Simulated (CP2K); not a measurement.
# C3H10Si (trimethylsilane) at PBE/TZV2P-MOLOPT-PBE-GTH (core potential)

Aim: the energy change on altering one bond length of C3H10Si (trimethylsilane) at PBE/TZV2P-MOLOPT-PBE-GTH (core potential), from 2 runs. 

The results are computed with CP2K 2026.2.

### 1 The molecule

C3H10Si has 14 atoms, charge 0, and is taken as a singlet. SMILES: `C[SiH](C)C`. The coordinates come from a PBE0-D4/def2-TZVP relaxation.

Bond lengths: C1–Si2 1.874 Å, Si2–C3 1.874 Å, Si2–C4 1.874 Å, C1–H5 1.093 Å, C1–H6 1.093 Å, C1–H7 1.094 Å, Si2–H8 1.494 Å, C3–H9 1.094 Å, C3–H10 1.093 Å, C3–H11 1.093 Å, C4–H12 1.093 Å, C4–H13 1.094 Å, C4–H14 1.093 Å. Some angles: C1–Si2–C3 110.3°, C1–Si2–C4 110.3°, C3–Si2–C4 110.3°, C1–Si2–H8 108.6°, C3–Si2–H8 108.6°, C4–Si2–H8 108.6°, Si2–C1–H5 111.2°, Si2–C1–H6 111.1°, Si2–C1–H7 110.9°, Si2–C3–H9 110.9°.

### 2 The energy at PBE/TZV2P-MOLOPT-PBE-GTH (core potential)

Input file molecule.inp:

```
&GLOBAL
    PROJECT_NAME molecule
    RUN_TYPE ENERGY
    PRINT_LEVEL MEDIUM
&END GLOBAL
&FORCE_EVAL
    METHOD QUICKSTEP
    &DFT
        BASIS_SET_FILE_NAME BASIS_MOLOPT_UZH
        POTENTIAL_FILE_NAME POTENTIAL_UZH
        &QS
            METHOD GPW
            EPS_DEFAULT 1.0E-10
        &END QS
        &MGRID
            CUTOFF 400
            REL_CUTOFF 50
            NGRIDS 4
        &END MGRID
        &POISSON
            PERIODIC NONE
            POISSON_SOLVER MULTIPOLE
        &END POISSON
        &SCF
            SCF_GUESS ATOMIC
            EPS_SCF 1.0E-06
            MAX_SCF 150
            ADDED_MOS 3
            &DIAGONALIZATION
                ALGORITHM STANDARD
            &END DIAGONALIZATION
            &MIXING
                METHOD BROYDEN_MIXING
                ALPHA 0.4
                NBUFFER 8
            &END MIXING
        &END SCF
        &XC
            &XC_FUNCTIONAL PBE
            &END XC_FUNCTIONAL
        &END XC
        &PRINT
            &MOMENTS
                PERIODIC F
                REFERENCE COM
                MAX_MOMENT 1
            &END MOMENTS
            &MO ON
                ENERGIES T
                OCCUPATION_NUMBERS T
                NDIGITS 6
                &EACH
                    QS_SCF 0
                &END EACH
                ADD_LAST NUMERIC
            &END MO
            &HIRSHFELD OFF
            &END HIRSHFELD
        &END PRINT
    &END DFT
    &SUBSYS
        &CELL
            ABC 10.9 11.5 10.7
            PERIODIC NONE
        &END CELL
        &COORD
            C      4.422750     6.989800     4.283950
            Si     5.040750     5.892600     5.671250
            C      6.618950     6.591300     6.400150
            C      5.328250     4.150500     5.044750
            H      3.491450     6.604400     3.861450
            H      4.233650     8.005900     4.639250
            H      5.157950     7.048500     3.476450
            H      4.000050     5.847900     6.742750
            H      7.408550     6.640700     5.645150
            H      6.981350     5.970700     7.223550
            H      6.461350     7.601300     6.786650
            H      4.410750     3.723200     4.632550
            H      6.086450     4.139900     4.256650
            H      5.671450     3.494100     5.848350
        &END COORD
        &KIND C
            BASIS_SET TZV2P-MOLOPT-PBE-GTH-q4
            POTENTIAL GTH-PBE-q4
        &END KIND
        &KIND Si
            BASIS_SET TZV2P-MOLOPT-PBE-GTH-q4
            POTENTIAL GTH-PBE-q4
        &END KIND
        &KIND H
            BASIS_SET TZV2P-MOLOPT-PBE-GTH-q1
            POTENTIAL GTH-PBE-q1
        &END KIND
    &END SUBSYS
&END FORCE_EVAL
```

On the command line:

```
$ OMP_NUM_THREADS=1 cp2k.psmp molecule.inp > molecule.out
```

Output:

```text
CP2K| version string:                                       CP2K version 2026.2
 CP2K| Input file name                                              molecule.inp

 GLOBAL| Basis set file name                                    BASIS_MOLOPT_UZH
 GLOBAL| Potential file name                                       POTENTIAL_UZH
 GLOBAL| Coordinate file name                                      __STD_INPUT__
 GLOBAL| Method name                                                        CP2K
 GLOBAL| Project name                                                   molecule
 GLOBAL| Run type                                                         ENERGY
 GLOBAL| FFT library                                                       FFTW3
 GLOBAL| Diagonalization library                                       ScaLAPACK
 GLOBAL| Global print level                                               MEDIUM
 GLOBAL| Total number of message passing processes                             1
 GLOBAL| Number of threads for this process                                    1
 GLOBAL| CPU model name                                                  UNKNOWN

 CELL| Volume [angstrom^3]:                                          1341.245000
 CELL| Vector a [angstrom]:      10.900     0.000     0.000   |a| =    10.900000
 CELL| Vector b [angstrom]:       0.000    11.500     0.000   |b| =    11.500000
 CELL| Vector c [angstrom]:       0.000     0.000    10.700   |c| =    10.700000
 CELL| Angle (b,c), alpha [degree]:                                    90.000000
 CELL| Angle (a,c), beta  [degree]:                                    90.000000
 CELL| Angle (a,b), gamma [degree]:                                    90.000000
 CELL| Numerically orthorhombic:                                             YES
 CELL| Periodicity                                                          NONE

 GENERATE|  Preliminary Number of Bonds generated:                             0
 GENERATE|  Achieved consistency in connectivity generation.

 PW_GRID| Information for grid number                                          1
 PW_GRID| Cutoff [a.u.]                                                     24.1
 PW_GRID| spherical cutoff:                                                   NO
 PW_GRID|   Bounds   1              0      49                Points:          50
 PW_GRID|   Bounds   2              0      49                Points:          50
 PW_GRID|   Bounds   3              0      49                Points:          50
 PW_GRID| Volume element (a.u.^3)  0.7241E-01     Volume (a.u.^3)      9051.1700
 PW_GRID| Grid span                                                    HALFSPACE

 DFT| Spin restricted Kohn-Sham (RKS) calculation                            RKS
 DFT| Multiplicity                                                             1
 DFT| Number of spin states                                                    1
 DFT| Charge                                                                   0
 DFT| Self-interaction correction (SIC)                                       NO
 DFT| Cutoffs: density                                              1.000000E-10
 DFT|          gradient                                             1.000000E-10
 DFT|          tau                                                  1.000000E-10
 DFT|          cutoff_smoothing_range                               0.000000E+00
 DFT| XC density smoothing                                                  NONE
 DFT| XC derivatives                                                          PW

 FUNCTIONAL| PBE:

 QS| Method:                                                                 GPW
 QS| Density plane wave grid type                        NON-SPHERICAL FULLSPACE
 QS| Number of grid levels:                                                    4
 QS| Density cutoff [a.u.]:                                                200.0
 QS| Multi grid cutoff [a.u.]: 1) grid level                               200.0
 QS|                           2) grid level                                66.7
 QS|                           3) grid level                                22.2
 QS|                           4) grid level                                 7.4
 QS| Grid level progression factor:                                          3.0
 QS| Relative density cutoff [a.u.]:                                        25.0
 QS| Interaction thresholds: eps_pgf_orb:                                1.0E-05
 QS|                         eps_filter_matrix:                          0.0E+00
 QS|                         eps_core_charge:                            1.0E-12
 QS|                         eps_rho_gspace:                             1.0E-10
 QS|                         eps_rho_rspace:                             1.0E-10
 QS|                         eps_gvg_rspace:                             1.0E-05
 QS|                         eps_ppl:                                    1.0E-02
 QS|                         eps_ppnl:                                   1.0E-07

 ATOMIC KIND INFORMATION

  1. Atomic kind: C                                     Number of atoms:       3

     Orbital Basis Set                                   TZV2P-MOLOPT-PBE-GTH-q4

       Number of orbital shell sets:                                           1
       Number of orbital shells:                                               9
       Number of primitive Cartesian functions:                                5
[... 129 lines left out ...]
  Step     Update method      Time    Convergence         Total energy    Change
[... 1 line left out ...]
  Decoupling Energy:                                               0.0000090000
[... 1 line left out ...]
  Decoupling Energy:                                               0.0000028770
[... 1 line left out ...]
  Decoupling Energy:                                               0.0000002250
[... 1 line left out ...]
  Decoupling Energy:                                               0.0000009305
[... 1 line left out ...]
  Decoupling Energy:                                               0.0000022908
[... 1 line left out ...]
  Decoupling Energy:                                               0.0000059625
[... 1 line left out ...]
  Decoupling Energy:                                               0.0000078612
[... 1 line left out ...]
  Decoupling Energy:                                               0.0000081254
[... 1 line left out ...]
  Decoupling Energy:                                               0.0000079419
[... 1 line left out ...]
  Decoupling Energy:                                               0.0000078278
[... 1 line left out ...]
  Decoupling Energy:                                               0.0000077552
[... 1 line left out ...]
  Decoupling Energy:                                               0.0000077457
[... 1 line left out ...]
  Decoupling Energy:                                               0.0000077269
[... 1 line left out ...]
  Decoupling Energy:                                               0.0000077209
[... 1 line left out ...]
  Decoupling Energy:                                               0.0000077104
[... 1 line left out ...]
  Decoupling Energy:                                               0.0000077048
[... 1 line left out ...]
  Decoupling Energy:                                               0.0000077007
[... 1 line left out ...]
  Decoupling Energy:                                               0.0000076994
[... 1 line left out ...]
  Decoupling Energy:                                               0.0000076983
[... 1 line left out ...]
  Decoupling Energy:                                               0.0000076978
[... 1 line left out ...]
  Decoupling Energy:                                               0.0000076978
[... 2 lines left out ...]
  *** SCF run converged in    21 steps ***

  Electronic density on regular grids:        -26.0000000000        0.0000000000
  Core density on regular grids:               25.9999999975       -0.0000000025
  Total charge density on r-space grids:       -0.0000000024
  Total charge density g-space grids:          -0.0000000024

  Overlap energy of the core charge distribution:               0.00000267020303
  Self energy of the core charge distribution:                -64.31657852329641
  Core Hamiltonian energy:                                     19.82307091159253
  Hartree energy:                                              27.59904231793830
  Exchange-correlation energy:                                -10.07084370926727

  Total energy:                                               -26.96530633282984

 MO| EIGENVALUES AND OCCUPATION NUMBERS
 MO|
 MO|  Index      Eigenvalue [a.u.]        Eigenvalue [eV]             Occupation
 MO|      1              -0.645489             -17.564644               2.000000
 MO|      2              -0.611931             -16.651494               2.000000
 MO|      3              -0.611915             -16.651067               2.000000
[... 12 lines of this table left out ...]
 MO|     16               0.037034               1.007749               0.000000
 MO| Sum:                                                              26.000000
 MO| E(Fermi):           -0.264239 a.u.         -7.190305 eV
 MO| Band gap:            0.276740 a.u.          7.530480 eV

 !-----------------------------------------------------------------------------!
                     Mulliken Population Analysis

 #  Atom  Element  Kind  Atomic population                           Net charge
       1     C        1          4.063791                             -0.063791
       2     Si       2          3.526500                              0.473500
       3     C        1          4.063871                             -0.063871
[... 10 lines of this table left out ...]
      14     H        3          1.013446                             -0.013446
 # Total charge                             26.000000                 -0.000000

 !-----------------------------------------------------------------------------!

 ELECTRIC/MAGNETIC MOMENTS
  Reference Point [Bohr]              9.99704353     11.15572377     10.23164835
  Charges
    Electronic=    -26.00000000    Core=    26.00000000    Total=    -0.00000000
  Dipoles are based on the traditional operator.
  Dipole moment [Debye]
    X=  0.4454595E+00 Y=  0.1931724E-01 Z= -0.4584526E+00  Total=      0.6395203

 ENERGY| Total FORCE_EVAL ( QS ) energy [hartree]            -26.965306332829837

 MEMORY| Estimated peak process memory [MiB]                                1855

 -------------------------------------------------------------------------------
 ----                             MULTIGRID INFO                            ----
 -------------------------------------------------------------------------------
 count for grid        1:          16556          cutoff [a.u.]          200.00
 count for grid        2:          18127          cutoff [a.u.]           66.67
 count for grid        3:          11785          cutoff [a.u.]           22.22
 count for grid        4:           5403          cutoff [a.u.]            7.41
 total gridlevel count  :          51871

 -------------------------------------------------------------------------------
 -                                                                             -
 -                                T I M I N G                                  -
 -                                                                             -
 -------------------------------------------------------------------------------
 SUBROUTINE                       CALLS  ASD         SELF TIME        TOTAL TIME
                                MAXIMUM       AVERAGE  MAXIMUM  AVERAGE  MAXIMUM
 CP2K                                 1  1.0    0.111    0.111   46.736   46.736
 qs_energies                          1  2.0    0.000    0.000   46.058   46.058
 scf_env_do_scf                       1  3.0    0.000    0.000   45.287   45.287
 scf_env_do_scf_inner_loop           21  4.0    0.002    0.002   45.287   45.287
 qs_ks_update_qs_env                 21  5.0    0.000    0.000   32.851   32.851
 rebuild_ks_matrix                   21  6.0    0.000    0.000   32.848   32.848
 qs_ks_build_kohn_sham_matrix        21  7.0    0.003    0.003   32.848   32.848
 qs_vxc_create                       21  8.0    0.000    0.000   24.378   24.378
 xc_vxc_pw_create                    21  9.0    0.269    0.269   24.378   24.378
 fft_wrap_pw1pw2                    383 10.1    0.007    0.007   23.484   23.484
 fft_wrap_pw1pw2_200                254 11.4    2.622    2.622   22.943   22.943
 xc_rho_set_and_dset_create          21 10.0    0.198    0.198   14.512   14.512
 xc_pw_derive                       126 11.0    0.001    0.001   12.866   12.866
 fft3d_s                            384 12.1   12.006   12.006   12.012   12.012
 xc_pw_divergence                    21 10.0    0.001    0.001    9.479    9.479
 -------------------------------------------------------------------------------

 -------------------------------------------------------------------------------
```

It took 47 s on 1 thread of Arm Neoverse V2, shared host; peak memory 1.8 GiB.

(Part 1 of 2 ends here.)
